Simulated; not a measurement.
# Os: what a guessed cell relaxes into, part 2 of 2

Aim: relax a trial structure of Os and see where it ends.

DFT PBE, scalar-relativistic, plane waves, PAW.

### 5 Full relaxation

The end of the coarse run is made exact in the group found at a tolerance of 0.06 Å and reduced to its primitive cell.

Contents of input.yaml:

```yaml
crystal:
  lattice:
    - [3.7168123836, 0.0, 0.0]
    - [0.0, 3.7168123836, 0.0]
    - [0.0, 0.0, 3.7168123836]
  atoms:
    - { symbol: Os, position: [0.5, 0.0, 0.0] }
    - { symbol: Os, position: [0.0, 0.5, 0.0] }
    - { symbol: Os, position: [0.0, 0.0, 0.5] }
basis:
  ecutwfc: 420
kpoints:
  mp_grid: { grid: [12, 12, 12] }
hamiltonian:
  xc: pbe
scf:
  occupations: { method: gaussian, width: 0.1 }
output:
  forces: true
  stress: true
  eigenvalues: true
relax:
  adjacent_minimum: "off"
  f_tol: 0.01
  max_steps: 80
  cell: { stress_tol: 0.05 }
```

Started as:

```
dft run input.yaml --threads 1 --pin off --max-ram 2560MiB --backend cpu --events-out ev --progress --plain --runs-dir out
```

Standard output, cut to the lines that bear on the results:

```text
Warning: RAYON_NUM_THREADS=1 ignored (pool sized by the plan → 1); use --threads N
[...]
Pseudopotentials: kind: paw
Pseudopotential: Os, paw, valence charge 16, recommended cutoff 420 eV (normal), Os.paw
Functional definition: PBE
[...]
Crystal: 3 atoms, lattice volume = 51.347 Å³
Basis set: ecut = 420 eV, 1021 PW (Γ), exchange–correlation on 50×50×50 points (8 copies of the dense FFT grid, shifted against one another)
Bands: 29, of which v1, the nominal top of the filled ones, is band 24 counted from 1 (23 counted from 0)
Symmetry: 48 space group operations
Space group: Pm-3m (ITA 221), of the structure as read, at distance tolerance 3.7e-5 Å
k-points: 84 of 1728
[...]
SCF iter   1: F=—  HF=-34149.889507 eV  |F-HF|=—  |Δ(HF+E_count)|=         —  Δρ=1.04e-2  dr2=1.90e-2  ethr=1.77e-3  ⟨swp⟩=5.5  Hψ=9008  notcnv=0
[...]
  atom   3  Os     0.00000000    -0.00000000     0.00000000
[...]
--- Stress (GPa, compression-positive) ---
       -0.002801      -0.000000      -0.000000
       -0.000000      -0.002801       0.000000
       -0.000000       0.000000      -0.002801
  P = ⅓ Tr σ = -0.0028 GPa (-0.028 kbar)
--- Band table (eV; the first three rows and the last of 84) ---
[...]
--- Relaxed structure (3 steps of the walk, 2 accepted, 1 SCFs on fresh bases) ---
  F+E_penalty+E_count = -34149.88792790 eV   max|allowed force component| = 3.331e-30 eV/Å   (the final SCF, on the basis selected at the relaxed cell)
  cell:  # Å, volume = 51.4222 Å³
    - [3.7186360442369324, 1.6049416203226965e-35, 3.209883240645393e-35]
    - [1.6049416203226965e-35, 3.7186360442369324, 1.6049416203226965e-35]
    - [3.209883240645393e-35, 1.6049416203226965e-35, 3.7186360442369324]
  atoms:
    - { symbol: Os, position: [0.5, -1.1860393401034118e-48, -6.541591627950649e-49] }
    - { symbol: Os, position: [-1.1045200164455999e-48, 0.5, -1.6337274290438546e-49] }
    - { symbol: Os, position: [-1.2274671931098409e-48, 1.6364001937539468e-48, 0.5] }
```

It took 47 s on 1 thread of Intel Xeon at 2.50GHz (Skylake/Cascade Lake), shared host; peak memory 0.41 GiB.

The steps of the relaxation:

| step | energy from step 1 (eV/cell) | largest force component (eV/Å) | pressure (GPa) | volume (Å³) |
| --- | --- | --- | --- | --- |
| 1 | 0.0000 | 0.0000 | 0.41 | 51.35 |
| 2 | 0.0003 | 0.0000 | -0.67 | 51.55 |
| 3 | -0.0001 | 0.0000 | 0.00 | 51.42 |
| 4 | -0.0001 | 0.0000 | 0.00 | 51.42 |

Step 1 is the start. Step 4 repeats the geometry before it on a plane-wave basis chosen anew for that cell, so its energy need not be comparable with the rows above. Step 2 was tried and not accepted.

|  | before | after | change |
| --- | --- | --- | --- |
| a (Å) | 3.717 | 3.719 | 0.0 % |
| b (Å) | 3.717 | 3.719 | 0.0 % |
| c (Å) | 3.717 | 3.719 | 0.0 % |
| volume (Å³/atom) | 17.12 | 17.14 | +0.1 % |
| shortest distance (Å) | 2.628 | 2.629 | 0.0 % |
| space group (0.01 Å) | Pm-3m | Pm-3m | same |

The run keeps the 48 symmetry operations of the start, so it could not have lowered the symmetry.

### 6 Variant: mp_grid.grid [15, 15, 15], n_extra_bands 32

Contents of input.yaml:

```yaml
crystal:
  lattice:
    - [3.7186360442, 0.0, 0.0]
    - [0.0, 3.7186360442, 0.0]
    - [0.0, 0.0, 3.7186360442]
  atoms:
    - { symbol: Os, position: [0.5, 0.0, 0.0] }
    - { symbol: Os, position: [0.0, 0.5, 0.0] }
    - { symbol: Os, position: [0.0, 0.0, 0.5] }
basis:
  ecutwfc: 420
kpoints:
  mp_grid: { grid: [15, 15, 15] }
hamiltonian:
  xc: pbe
scf:
  occupations: { method: gaussian, width: 0.1 }
  n_extra_bands: 32
output:
  forces: true
  eigenvalues: true
  stress: true
```

Started as:

```
dft run input.yaml --threads 1 --pin off --max-ram 2560MiB --backend cpu --events-out ev --progress --plain --runs-dir out
```

Standard output, cut to the lines that bear on the results:

```text
Warning: RAYON_NUM_THREADS=1 ignored (pool sized by the plan → 1); use --threads N
scf.n_extra_bands = 32 over 24 filled bands (N_el = 48.0): the run solves 56 bands
[...]
[... 3 set-up lines as earlier in the session ...]
[...]
Crystal: 3 atoms, lattice volume = 51.422 Å³
Basis set: ecut = 420 eV, 1021 PW (Γ), exchange–correlation on 50×50×50 points (8 copies of the dense FFT grid, shifted against one another)
Bands: 56, of which v1, the nominal top of the filled ones, is band 24 counted from 1 (23 counted from 0)
[... 2 set-up lines as earlier in the session ...]
k-points: 120 of 3375
[...]
SCF iter   1: F=—  HF=-34149.889231 eV  |F-HF|=—  |Δ(HF+E_count)|=         —  Δρ=9.96e-3  dr2=1.72e-2  ethr=1.77e-3  ⟨swp⟩=5.1  Hψ=28887  notcnv=0  defer=1890
[...]
SCF iter   6: F=-34149.887792 eV  HF=-34149.887792 eV  |F-HF|=3.46e-9  |Δ(HF+E_count)|=   1.60e-8  Δρ=3.10e-6  dr2=3.25e-9  ethr=2.08e-10  ⟨swp⟩=12.3  Hψ=39478  notcnv=0
[...]
SCF converged after 6 iterations
Free energy (F): -34149.887792 eV
[...]
E sigma→0 (E₀):  -34149.876270 eV
Entropy (-TS):   -0.023045 eV (-7.682 meV/atom)
Fermi energy:    20.239789 eV
[...]
--- Forces (eV/Å), atoms counted from 1 ---
  atom   1  Os     0.00000000    -0.00000000     0.00000000
  atom   2  Os     0.00000000     0.00000000     0.00000000
  atom   3  Os     0.00000000    -0.00000000    -0.00000000
[...]
--- Stress (GPa, compression-positive) ---
        0.019794       0.000000       0.000000
        0.000000       0.019794       0.000000
        0.000000       0.000000       0.019794
  P = ⅓ Tr σ = 0.0198 GPa (0.198 kbar)
--- Band table (eV; the first three rows and the last of 120) ---
[...]
```

It took 26 s on 1 thread of Intel Xeon at 2.50GHz (Skylake/Cascade Lake), shared host; peak memory 0.52 GiB.

```tsv
run	ending	energy change	pressure (GPa)	gap (eV)	force (eV/Å)	cycles	time
step 5	converged	0	0.0	0.00	0.00	-	47 s
variant	converged	0.0 meV/atom	0.0	0.00	0.00	6	26 s
```

Changing the k-point mesh and band count leaves the energy as it was (0.0 meV/atom).

### 7 Summary of results

What follows sums up all 2 parts. Changes of volume or cell count from the first structure of part 1.

```
                              quantity                                                                      value
symmetry at the end (tolerance 0.05 Å)                                                space group Pm-3m (No. 221)
                     conventional cell  a = 3.719 Å, b = 3.719 Å, c = 3.719 Å, α = 90.00°, β = 90.00°, γ = 90.00°
                                volume                                                              17.14 Å³/atom
        energy over the standard state                                                              +1.25 eV/atom
                       gap on the mesh                                                               none (metal)
```

What this shows: The space group Pm-3m (No. 221) is kept, and the volume per atom grows by 7.5 % from the first guess. It lies above the element's standard state, so it is metastable at best. No finished test with a distortion of lower symmetry is shown, so the end may be a saddle point. The runs treat Os without spin-orbit coupling. Other magnetic orders were not searched.
